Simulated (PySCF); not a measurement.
# SnClF (SMILES [F][Sn][Cl]): B2PLYP/STO-3G

What is the vertical singlet–triplet gap of SnClF at B2PLYP/STO-3G? The job is set up through a Python script.

Program for the calculation: PySCF 2.14.0.

19 further runs of the same task are left out: 7 that didn't finish, 12 set aside as unsound or not needed.

### 1 The system as given

The species is SnClF (3 atoms), meant as a singlet with charge 0. As SMILES, `[F][Sn][Cl]`. The coordinates come from a PBE0-D4/def2-TZVP relaxation.

Bond lengths: F1–Sn2 1.935 Å, Sn2–Cl3 2.360 Å. Angles: F1–Sn2–Cl3 96.9°.

### 2 The energy at B2PLYP/STO-3G

Input file input.py:

```python
from pyscf import gto, dft, mp

mol = gto.Mole()
mol.atom = 'F -1.389600 0.223100 -0.744400; Sn 0.164300 0.898100 0.190700; Cl 1.214300 -1.186000 0.540500'
mol.spin = 0
mol.max_memory = 1860
mol.basis = 'sto-3g'
mol.charge = 0
mol.verbose = 3
mol.build()

calc0 = dft.RKS(mol, xc='0.53*HF + 0.47*B88, 0.73*LYP')
calc0.conv_tol = 1e-10
calc0.grids.level = 5
calc0.kernel()
if not calc0.converged:
    calc0 = calc0.newton().run(calc0.mo_coeff, calc0.mo_occ)

pt = mp.MP2(calc0, frozen=24).run()
etot = calc0.e_tot + 0.27 * pt.e_corr
print('PT2 part  %.8f' % (0.27 * pt.e_corr))
print(f'total energy: {etot:.8f} hartree')
```

Command:

```console
OMP_NUM_THREADS=1 python input.py
```

Standard output:

```text
converged SCF energy = -6518.19763325325
E(RMP2) = -6518.29218696024  E_corr = -0.0945537069909404
E(SCS-RMP2) = -6518.29297415754  E_corr = -0.0953409042964979
PT2 part  -0.02552950
total energy: -6518.22316275 hartree
```

Run time: 5.7 s. Hardware: 1 thread of Arm Neoverse V1, shared host; peak memory 0.28 GiB.

### 3 The triplet, same level

Input file job.py:

```python
from pyscf import gto, dft, mp

mol = gto.Mole()
mol.atom = 'F -1.389600 0.223100 -0.744400; Sn 0.164300 0.898100 0.190700; Cl 1.214300 -1.186000 0.540500'
mol.max_memory = 1860
mol.spin = 2
mol.verbose = 3
mol.basis = 'sto-3g'
mol.build()

mf = dft.UKS(mol)
mf.xc = '0.53*HF + 0.47*B88, 0.73*LYP'
mf.conv_tol = 1e-10
mf.grids.level = 5
mf.kernel()
if not mf.converged:
    mf = mf.newton().run(mf.mo_coeff, mf.mo_occ)

pt = mp.MP2(mf, frozen=24).run()
e_final = mf.e_tot + 0.27 * pt.e_corr
print('PT2 part  %.8f' % (0.27 * pt.e_corr))
print('Final energy', e_final)
```

Command:

```console
OMP_NUM_THREADS=1 python job.py
```

Standard output:

```text
WARN: HOMO -0.391976833012715 >= LUMO -0.581826324889701

converged SCF energy = -6518.11871291542  <S^2> = 2.0082978  2S+1 = 3.0055268
E(UMP2) = -6518.1812580051  E_corr = -0.0625450896807521
E(SCS-UMP2) = -6518.18102441918  E_corr = -0.0623115037565585
PT2 part  -0.01688717
Final energy -6518.135600089632
```

It took 12 s on 1 thread of Arm Neoverse V1, shared host; peak memory 0.29 GiB.

### 4 Results

Level: B2PLYP/STO-3G, 24 core orbitals frozen.

| quantity | value |
| --- | --- |
| singlet: total energy | -6518.22316 Eh |
| singlet: dipole moment (SCF part) | 3.08 D |
| singlet: HOMO energy (SCF part's orbitals) | -5.05 eV |
| singlet: LUMO energy (SCF part's orbitals) | 1.61 eV |
| singlet: HOMO–LUMO gap (SCF part's orbitals) | 6.66 eV |
| triplet: total energy | -6518.13560 Eh |
| triplet: dipole moment (SCF part) | 4.14 D |
| triplet: HOMO energy (SCF part's orbitals) (highest over α and β) | -2.90 eV |
| triplet: LUMO energy (SCF part's orbitals) (lowest over α and β) | -0.58 eV |
| triplet: ⟨S²⟩ | 2.008 |
| vertical energy of the triplet above the singlet | 2.383 eV |

At this shape the triplet lies 2.38 eV (230 kJ/mol) above the singlet. In a minimal basis such a difference can be off by several eV, whatever the method. Mulliken charges (singlet) run from -0.46 on Cl3 to +0.72 on Sn2. Relativity is left out (singlet) although the molecule holds a heavy atom. Mulliken charges (triplet) run from -0.41 on Cl3 to +0.62 on Sn2. Relativity is left out (triplet) although the molecule holds a heavy atom.
